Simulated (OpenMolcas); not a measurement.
**MoH6Cl3O3 (SMILES [OH2]->[Mo](<-[OH2])(<-[OH2])([Cl])([Cl])[Cl]), step by step**

Wanted: a series of 10 runs (ROHF/ANO-R0, CASSCF(3,5)/ANO-R1, CASPT2(3,5)/ANO-R1, SC-NEVPT2(3,5)/ANO-R1, MC-PDFT[tOPBE](3,5)/ANO-R1) of Cl3H6MoO3. 

Program for the calculation: OpenMolcas 26.06.

1 further run of the same task is left out (it didn't finish).

**1. The system as given**

MoH6Cl3O3: 13 atoms, total charge 0, spin state quartet. SMILES: `[OH2]->[Mo](<-[OH2])(<-[OH2])([Cl])([Cl])[Cl]`. The shape comes from GFN2-xTB, which is rough for such elements, and wasn't checked as a minimum. This is one conformer, not always the lowest.

Bond lengths: Mo1–Cl2 2.370 Å, Mo1–O3 2.402 Å, Mo1–Cl6 2.370 Å, Mo1–O7 2.405 Å, Mo1–Cl10 2.369 Å, Mo1–O11 2.404 Å, O3–H4 0.969 Å, O3–H5 0.969 Å, O7–H8 0.970 Å, O7–H9 0.970 Å, O11–H12 0.970 Å, O11–H13 0.970 Å. Some angles: Cl2–Mo1–O3 175.9°, Cl2–Mo1–Cl6 103.6°, Cl2–Mo1–O7 78.7°, Cl2–Mo1–Cl10 103.9°, Cl2–Mo1–O11 78.7°, O3–Mo1–Cl6 78.6°, O3–Mo1–O7 99.0°, O3–Mo1–Cl10 78.7°, O3–Mo1–O11 98.5°, Cl6–Mo1–O7 176.3°.

**2. A single-point energy at ROHF/ANO-R0 (sfX2C) (run 1)**

The input, step1.inp:

```
&GATEWAY
COORD
13
bohr
Mo     0.44605095     0.45066189     0.43178352
Cl    -0.22077670     0.11540557     4.84743097
O      0.90529220     0.55707236    -4.08364146
H      2.67341445     0.15161273    -4.33958597
H      0.67965890     2.32729221    -4.49641434
Cl     4.83658394    -0.30435929    -0.03014113
O     -4.05544675     1.01198613     0.70016243
H     -4.29168141     2.77899344     0.27639134
H     -4.40727596     0.82093482     2.48854254
Cl     0.04588255     4.83429737    -0.38387896
O      0.65427988    -4.04922955     1.02375913
H      0.30675924    -4.26779527     2.80951252
H      2.42725872    -4.42689132     0.75609832
BASIS
ANO-R0
GROUP
NoSym
&SEWARD
&SCF
UHF
SPIN
4
PRORBITALS
1 2
&RASSCF
FILEORB
$Project.UnaOrb
SPIN
4
NACTEL
3 0 0
INACTIVE
60
RAS2
3
OUTORBITALS
Canonical
ORBLISTING
Nothing
```

Run with:

```sh
$ export MOLCAS_MEM=1860
$ pymolcas step1.inp > step1.log
```

Log:

```text
--- Start Module: gateway ---
[...]
--- Stop Module: gateway /rc=_RC_ALL_IS_WELL_ ---
[...]
      Basis functions           72
[...]
--- Start Module: scf ---
[...]
       Convergence after  19 Iterations
[...]
::    Total SCF energy                              -5656.3414936677
[...]
      Total spin, S                                     1.5155939100
[...]
--- Stop Module: scf /rc=_RC_ALL_IS_WELL_ ---
[...]
--- Start Module: rasscf ---
[...]
      Number of active orbitals                  3
[...]
      Spin quantum number                      1.5
[...]
      Active orbitals                            3
[...]
      Number of CSFs                             1
[...]
      Number of root(s) required                 1
[...]
      Convergence after  8 iterations
[...]
      printout of CI-coefficients larger than  0.05 for root  1
      energy=   -5656.337097
      conf/sym  111     Coeff  Weight
             1  uuu   1.00000 1.00000
      Natural orbitals and occupation numbers for root  1
      sym 1:   1.000000   1.000000   1.000000
      ************************************************************************************************************************
      *                                                    Final results                                                     *
[...]
::    RASSCF root number  1 Total energy:  -5656.33709665
[...]
      Total electronic charge=  123.000000
      Total            charge=   -0.000000
[...]
      Dipole Moment (debye):
      Origin of the operator (angstrom)=    0.3382    0.3384    0.3235
                   X= -2.6874E+00               Y= -2.6759E+00               Z= -2.5753E+00           Total=  4.5841E+00
      Quadrupole Moment (debye*angstrom):
[...]
--- Stop Module: rasscf /rc=_RC_ALL_IS_WELL_ ---
[...]
```

Wall time 17 s (1 thread of Arm Neoverse V2, shared host); peak memory 0.46 GiB.

**3. The vertical excitations at CASSCF(3,5)/ANO-R1 (sfX2C, RICD fitting, 10 states averaged) (run 2)**

The input, step2.inp:

```
&GATEWAY
Coord
13
bohr
Mo     0.44605095     0.45066189     0.43178352
Cl    -0.22077670     0.11540557     4.84743097
O      0.90529220     0.55707236    -4.08364146
H      2.67341445     0.15161273    -4.33958597
H      0.67965890     2.32729221    -4.49641434
Cl     4.83658394    -0.30435929    -0.03014113
O     -4.05544675     1.01198613     0.70016243
H     -4.29168141     2.77899344     0.27639134
H     -4.40727596     0.82093482     2.48854254
Cl     0.04588255     4.83429737    -0.38387896
O      0.65427988    -4.04922955     1.02375913
H      0.30675924    -4.26779527     2.80951252
H      2.42725872    -4.42689132     0.75609832
Basis=ANO-R0
Group=NoSym
&SEWARD
&RASSCF
FileOrb=$CurrDir/step1.RasOrb
Spin=4
Nactel=3 0 0
Inactive=60
Ras2=5
CIRoot=10 10 1
OrbListing=Nothing
>>> COPY $Project.RunFile RUNFIL1
>>> COPY $Project.RasOrb INPORB
&GATEWAY
Coord
13
bohr
Mo     0.44605095     0.45066189     0.43178352
Cl    -0.22077670     0.11540557     4.84743097
O      0.90529220     0.55707236    -4.08364146
H      2.67341445     0.15161273    -4.33958597
H      0.67965890     2.32729221    -4.49641434
Cl     4.83658394    -0.30435929    -0.03014113
O     -4.05544675     1.01198613     0.70016243
H     -4.29168141     2.77899344     0.27639134
H     -4.40727596     0.82093482     2.48854254
Cl     0.04588255     4.83429737    -0.38387896
O      0.65427988    -4.04922955     1.02375913
H      0.30675924    -4.26779527     2.80951252
H      2.42725872    -4.42689132     0.75609832
Basis=ANO-R1
Group=NoSym
RICD
&SEWARD
>>> COPY $Project.RunFile RUNFIL2
&EXPBAS
&RASSCF
FileOrb=$Project.ExpOrb
Spin=4
Nactel=3 0 0
Inactive=60
Ras2=5
CIRoot=10 10 1
OrbListing=Nothing
```

Run with:

```sh
$ export MOLCAS_MEM=1860
$ pymolcas step2.inp > step2.log
```

Log:

```text
--- Start Module: gateway ---
[...]
      Basis functions           72
[...]
      Number of active orbitals                  5
[...]
      Spin quantum number                      1.5
[...]
      Active orbitals                            5
[...]
      Number of CSFs                            10
[...]
      Number of root(s) required                10
[...]
      Convergence after 13 iterations
[...]
      Natural orbitals and occupation numbers for root  1
      sym 1:   0.999934   1.000000   0.999934   0.000066   0.000066
      Natural orbitals and occupation numbers for root  2
      sym 1:   0.479788   1.000000   0.520212   0.520212   0.479788
      Natural orbitals and occupation numbers for root  3
      sym 1:   0.286779   1.000000   0.713221   0.286779   0.713221
[...]
::    RASSCF root number  1 Total energy:  -5656.33340455
::    RASSCF root number  2 Total energy:  -5656.23082352
[...]
      Basis functions          166
[...]
--- Start Module: expbas ---
[...]
      Convergence after 14 iterations
[...]
      Natural orbitals and occupation numbers for root  7
      sym 1:   0.485809   0.514191   1.000000   0.485809   0.514191
      Natural orbitals and occupation numbers for root  8
      sym 1:   0.000165   0.000165   1.000000   0.999835   0.999835
      Natural orbitals and occupation numbers for root  9
      sym 1:   0.978892   0.021108   0.021108   0.978892   1.000000
      Natural orbitals and occupation numbers for root 10
      sym 1:   0.020868   0.979132   0.020868   0.979132   1.000000
[...]
::    RASSCF root number  7 Total energy:  -5657.44620467
::    RASSCF root number  8 Total energy:  -5657.40368982
::    RASSCF root number  9 Total energy:  -5657.37596370
::    RASSCF root number 10 Total energy:  -5657.37586833
[...]
      Total electronic charge=  123.000000
      Total            charge=   -0.000000
[...]
```

Run time: 74 s. Hardware: 1 thread of Arm Neoverse V2, shared host; peak memory 0.47 GiB.

The roots found:

```
excited state  energy (eV)
            1        2.155
            2        2.235
            3        2.240
            4        2.889
            5        2.893
            6        3.242
            7        4.399
            8        5.153
            9        5.156
```

Runs 3 to 9 aren't shown in full; the table further down has their settings and results.

**4. The energy at SC-NEVPT2(3,5)/ANO-R1 (sfX2C, RICD fitting, pt2 variant SC-NEVPT2) (run 10)**

The input, step10.input:

```
>>> EXPORT MOLCAS_PRINT=2

&gateway
  coord
  13
  bohr
  Mo     0.44605095     0.45066189     0.43178352
  Cl    -0.22077670     0.11540557     4.84743097
  O      0.90529220     0.55707236    -4.08364146
  H      2.67341445     0.15161273    -4.33958597
  H      0.67965890     2.32729221    -4.49641434
  Cl     4.83658394    -0.30435929    -0.03014113
  O     -4.05544675     1.01198613     0.70016243
  H     -4.29168141     2.77899344     0.27639134
  H     -4.40727596     0.82093482     2.48854254
  Cl     0.04588255     4.83429737    -0.38387896
  O      0.65427988    -4.04922955     1.02375913
  H      0.30675924    -4.26779527     2.80951252
  H      2.42725872    -4.42689132     0.75609832
  basis=ANO-R1
  group=NoSym
  ricd

&seward

&rasscf
  fileorb=$CurrDir/step2.RasOrb
  spin=4
  nactel=3 0 0
  inactive=60
  ras2=5
  orblisting=Nothing

&caspt2
  sc-nevpt2
```

Run with:

```sh
$ export MOLCAS_MEM=1860
$ pymolcas step10.input > step10.log
```

Log:

```text
--- Start Module: gateway ---
[...]
--- Stop Module: gateway /rc=_RC_ALL_IS_WELL_ ---
[...]
      Basis functions          166
[...]
--- Start Module: rasscf ---
[...]
      Number of active orbitals                  5
[...]
      Spin quantum number                      1.5
[...]
      Active orbitals                            5
[...]
      Number of CSFs                            10
[...]
      Number of root(s) required                 1
[...]
      Convergence after177 iterations
[...]
      printout of CI-coefficients larger than  0.05 for root  1
      energy=   -5657.573199
      conf/sym  11111     Coeff  Weight
             1  uuu00   0.99925 0.99850
      Natural orbitals and occupation numbers for root  1
      sym 1:   1.000000   0.998495   0.998495   0.001505   0.001505
      ************************************************************************************************************************
      *                                                    Final results                                                     *
[...]
::    RASSCF root number  1 Total energy:  -5657.57319922
[...]
      Total electronic charge=  123.000000
      Total            charge=   -0.000000
[...]
      Dipole Moment (debye):
      Origin of the operator (angstrom)=    0.3382    0.3384    0.3235
                   X= -2.9399E+00               Y= -2.9470E+00               Z= -2.8320E+00           Total=  5.0347E+00
      Quadrupole Moment (debye*angstrom):
[...]
--- Stop Module: rasscf /rc=_RC_ALL_IS_WELL_ ---
[...]
--- Start Module: caspt2 ---
[...]
      E2 (Variational):          -1.3388582676
[...]
      E2 (Variational):          -1.3372504233
      Total energy:           -5658.9104496463
[...]
      Reference weight:           0.70013
[...]
::    SC-NEVPT2 Root  1     Total energy:  -5658.91044965
[...]
--- Stop Module: caspt2 /rc=_RC_ALL_IS_WELL_ ---
[...]
```

Wall time 6.7 min (1 thread of Arm Neoverse V2, shared host); peak memory 0.3 GiB.

**5. Overview of the runs**

```
run                                                                                                               level  integral approximation       task     partner   energy (Eh)  dipole moment (D) of the reference  wall time
  1                                                                                                 ROHF/ANO-R0 (sfX2C)                    none     energy        base  -5656.337097                                4.58       17 s
  2                                                        CASSCF(3,5)/ANO-R1 (sfX2C, RICD fitting, 10 states averaged)                    RICD    excited        base  -5657.565337                                4.95       74 s
  3                                      CASSCF(3,5)/ANO-R1 (sfX2C, RICD fitting, multiplet size 4, 10 states averaged)                    RICD  magnetism        base  -5657.565337                                   –       48 s
  4  CASPT2(3,5)/ANO-R1 (sfX2C, RICD fitting, ipea shift 0.25 Eh, multiplet size 4, pt2 variant SS, 10 states averaged)                    RICD  magnetism        base  -5658.925367                                   –    2.5 min
  5                           SC-NEVPT2(3,5)/ANO-R1 (sfX2C, RICD fitting, pt2 variant QD-SC-NEVPT2, 10 states averaged)                    RICD    excited        base  -5658.915451                                4.95    1.9 min
  6                                                MC-PDFT[tOPBE](3,5)/ANO-R1 (sfX2C, RICD fitting, 10 states averaged)                    RICD    excited        base  -5664.105266                                4.95    1.7 min
  7                                        CASPT2(3,5)/ANO-R1 (sfX2C, RICD fitting, ipea shift 0.25 Eh, pt2 variant SS)                    RICD     energy  other spin  -5658.873470                                4.90    1.7 min
  8                                                  SC-NEVPT2(3,5)/ANO-R1 (sfX2C, RICD fitting, pt2 variant SC-NEVPT2)                    RICD     energy  other spin  -5658.864076                                4.90    1.9 min
  9                                        CASPT2(3,5)/ANO-R1 (sfX2C, RICD fitting, ipea shift 0.25 Eh, pt2 variant SS)                    RICD     energy        base  -5658.920283                                5.03    7.1 min
 10                                                  SC-NEVPT2(3,5)/ANO-R1 (sfX2C, RICD fitting, pt2 variant SC-NEVPT2)                    RICD     energy        base  -5658.910450                                5.03    6.7 min
```

**6. Results**

| quantity | value |
| --- | --- |
| run 10, SC-NEVPT2(3,5)/ANO-R1: total energy | -5658.91045 Eh |
| run 10, SC-NEVPT2(3,5)/ANO-R1: dipole moment (CASSCF density) | 5.03 D |
| vertical energy of the doublet above the quartet, CASPT2(3,5)/ANO-R1 | 1.274 eV |
| vertical energy of the doublet above the quartet, SC-NEVPT2(3,5)/ANO-R1 | 1.262 eV |

In words: At CASPT2(3,5)/ANO-R1: at this shape the doublet lies 1.27 eV (123 kJ/mol) above the quartet. At SC-NEVPT2(3,5)/ANO-R1: at this shape the doublet lies 1.26 eV (122 kJ/mol) above the quartet. In run 1 the basis is minimal, so the values are rough. All runs together took 26 min, the longest 7.1 min.
